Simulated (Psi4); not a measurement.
# C2H3In (SMILES C#[C][InH2]) at CCSD/def2-SVPD (core potential)

Aim: the vertical singlet–triplet gap of C2H3In at CCSD/def2-SVPD (core potential), from 2 runs. 

The calculation is run with Psi4 1.11.

2 further runs of the same task are left out: 2 set aside as unsound or not needed. Runs told in other sessions of the task aren't counted.

## Step 1: The system as given

C2H3In: 6 atoms, total charge 0, spin state singlet. As SMILES, `C#[C][InH2]`. The coordinates come from a PBE0-D4/def2-TZVP relaxation.

Bond lengths: C1–C2 1.210 Å, C2–In3 2.097 Å, C1–H4 1.067 Å, In3–H5 1.713 Å, In3–H6 1.713 Å. Angles: C1–C2–In3 180.0°, C2–C1–H4 180.0°, C2–In3–H5 117.0°, C2–In3–H6 117.0°, H5–In3–H6 126.0°.

## Step 2: A single-point energy at CCSD/def2-SVPD (core potential)

The input, run.py:

```python
import psi4

psi4.set_memory('2200 MB')
psi4.set_num_threads(1)
psi4.set_output_file('run.log', False)

m = psi4.geometry("""
C     -0.35262289    -3.64339197     0.02853486
C     -0.13303672    -1.36702788     0.01114938
In     0.24925488     2.57739746    -0.02003110
H     -0.54613085    -5.64952522     0.04403062
H      1.27273054     3.93346493    -2.77562973
H     -0.49019496     4.14889371     2.71175699
units bohr
symmetry c1
no_reorient
no_com
""")

psi4.set_options({
    'reference': 'rhf',
    'puream': True,
    'e_convergence': 1e-09,
    'd_convergence': 1e-08,
    'scf_type': 'pk',
    'num_frozen_docc': 6,
})

E, wfn = psi4.energy('ccsd/def2-SVPD', return_wfn=True)
print(f'ccsd/def2-SVPD energy: {E:.10f} Eh')
```

The run is started by

```bash
$ python run.py
```

run.log:

```text
[...]
    !!!  WARNING: ECP capability is in beta. Please check occupations closely.  !!!
[...]
  Running in c1 symmetry.
[...]
  Nuclear repulsion =   91.358346432264852
[...]
  Multiplicity = 1
[...]
  Nalpha       = 18
  Nbeta        = 18
[...]
    Number of basis functions: 96
[...]
   @RHF iter   1:  -266.42672482368363   -1.57673e+00   4.63272e-03 DIIS/ADIIS
[...]
   @RHF iter  11:  -266.53847451907166   -6.70752e-11   9.56211e-09 DIIS
[...]
    Orbital Energies [Eh]
    ---------------------
    Doubly Occupied:
       1A    -11.234170     2A    -11.216908     3A     -5.398252
       4A     -3.659637     5A     -3.651088     6A     -3.649728
       7A     -1.050824     8A     -1.041406     9A     -1.040942
      10A     -1.038681    11A     -1.036126    12A     -0.991854
      13A     -0.719879    14A     -0.596200    15A     -0.461011
      16A     -0.429393    17A     -0.395169    18A     -0.384315
[...]
  @RHF Final Energy:  -266.53847451907166
   => Energetics <=
    Nuclear Repulsion Energy =             91.3583464322648524
    One-Electron Energy =                -619.8024778596334272
    Two-Electron Energy =                 261.9056569082969190
    Total Energy =                       -266.5384745190716558
[...]
 Multipole Moments:
 ------------------------------------------------------------------------------------
     Multipole            Electronic (a.u.)      Nuclear  (a.u.)        Total (a.u.)
 ------------------------------------------------------------------------------------
 L = 1.  Multiply by 2.5417464519 to convert [e a0] to [Debye]
 Dipole X            :         -2.5478977            2.5567996            0.0089019
 Dipole Y            :        -26.4051051           26.4956610            0.0905558
 Dipole Z            :          0.2018334           -0.2023898           -0.0005563
 Magnitude           :                                                    0.0909940
[...]
      * MP2 total energy                      = -266.897408531654605
[...]
      * CCSD total energy                     = -266.924936942163981
```

The script printed:

```text
ccsd/def2-SVPD energy: -266.9249369422 Eh
```

Run time: 20 s. Hardware: 1 thread of Intel Xeon 6975P-C (Granite Rapids), shared host; peak memory 0.75 GiB.

## Step 3: The triplet, same level

The input, c2h3in.dat:

```
memory 2.2 GB

molecule molecule1 {
  0 3
  C     -0.186600    -1.928000     0.015100
  C     -0.070400    -0.723400     0.005900
  In     0.131900     1.363900    -0.010600
  H     -0.289000    -2.989600     0.023300
  H      0.673500     2.081500    -1.468800
  H     -0.259400     2.195500     1.435000
  symmetry c1
  no_reorient
  no_com
}

set globals {
  basis           def2-SVPD
  reference       uhf
  puream          true
  e_convergence   1e-09
  d_convergence   1e-08
  scf_type        pk
  num_frozen_docc 6
  maxiter         100
}

energy('ccsd')
print_variables()
```

The run is started by

```bash
$ psi4 c2h3in.dat c2h3in.out -n 1
```

c2h3in.out:

```text
[...]
    !!!  WARNING: ECP capability is in beta. Please check occupations closely.  !!!
[...]
  Running in c1 symmetry.
[...]
  Nuclear repulsion =   91.358346393140678
[...]
  Multiplicity = 3
[...]
  Nalpha       = 19
  Nbeta        = 17
[...]
    Number of basis functions: 96
[...]
   @UHF iter   1:  -266.15887198315534   -1.35861e+00   5.25729e-03 DIIS/ADIIS
[...]
   @UHF iter  26:  -266.35829232051611   -7.21911e-12   7.42824e-09 DIIS
[...]
   @S^2 Observed:                2.208799977E+00
[...]
    Orbital Energies [Eh]
    ---------------------
    Alpha Occupied:
       1A    -11.235226     2A    -11.213212     3A     -5.409899
       4A     -3.671141     5A     -3.662499     6A     -3.661510
       7A     -1.066434     8A     -1.061237     9A     -1.049707
      10A     -1.048951    11A     -1.041730    12A     -0.998797
      13A     -0.720474    14A     -0.666298    15A     -0.565815
      16A     -0.492380    17A     -0.408192    18A     -0.401092
      19A     -0.203359
    Alpha Virtual:
      20A      0.042980    21A      0.060399    22A      0.086551
      23A      0.105999    24A      0.109915    25A      0.117020
[...]
  @UHF Final Energy:  -266.35829232051611
   => Energetics <=
    Nuclear Repulsion Energy =             91.3583463931406783
    One-Electron Energy =                -619.2960814653596344
    Two-Electron Energy =                 261.5794427517028566
    Total Energy =                       -266.3582923205161137
  UHF NO Occupations:
  HONO-2 :   17  A 1.9615476
  HONO-1 :   18  A 1.0000000
  HONO-0 :   19  A 1.0000000
  LUNO+0 :   20  A 0.0384524
  LUNO+1 :   21  A 0.0305031
[...]
 Multipole Moments:
 ------------------------------------------------------------------------------------
     Multipole            Electronic (a.u.)      Nuclear  (a.u.)        Total (a.u.)
 ------------------------------------------------------------------------------------
 L = 1.  Multiply by 2.5417464519 to convert [e a0] to [Debye]
 Dipole X            :         -2.5078613            2.5567994            0.0489382
 Dipole Y            :        -25.9748934           26.4956610            0.5207676
 Dipole Z            :          0.2033661           -0.2023897            0.0009764
 Magnitude           :                                                    0.5230629
[...]
      * MP2 total energy                      = -266.706020417044613
[...]
      * CCSD total energy                     = -266.744856459701225
[...]
```

Run time: 78 s. Hardware: 1 thread of Intel Xeon 6975P-C (Granite Rapids), shared host; peak memory 0.79 GiB.

## Step 4: Outcome

At CCSD/def2-SVPD (core potential), 6 core orbitals frozen:

| quantity | value |
| --- | --- |
| singlet: total energy | -266.92494 Eh |
| singlet: HOMO energy (Hartree–Fock orbitals) | -10.46 eV |
| singlet: LUMO energy (Hartree–Fock orbitals) | 0.60 eV |
| singlet: HOMO–LUMO gap (Hartree–Fock orbitals) | 11.06 eV |
| singlet: correlation energy (6 core orbitals frozen) | -386.5 mEh |
| singlet: T1 diagnostic | 0.011 |
| triplet: total energy | -266.74486 Eh |
| triplet: HOMO energy (Hartree–Fock orbitals) (highest over α and β) | -5.53 eV |
| triplet: LUMO energy (Hartree–Fock orbitals) (lowest over α and β) | -3.49 eV |
| triplet: correlation energy (6 core orbitals frozen) | -386.6 mEh |
| triplet: ⟨S²⟩ of the reference determinant | 2.209 |
| triplet: T1 diagnostic | 0.053 |
| vertical energy of the triplet above the singlet | 4.900 eV |

What this shows: At this shape the triplet lies 4.90 eV (113 kcal/mol) above the singlet. With no_com the log's rotational constants are taken about the origin, not the centre of mass, so they aren't the molecule's. ⟨S²⟩ (triplet) is 2.21 where a pure triplet has 2.00: the reference is spin-contaminated. The T1 diagnostic (triplet) of 0.053 is above the customary mark for such species, so a single reference may not serve.
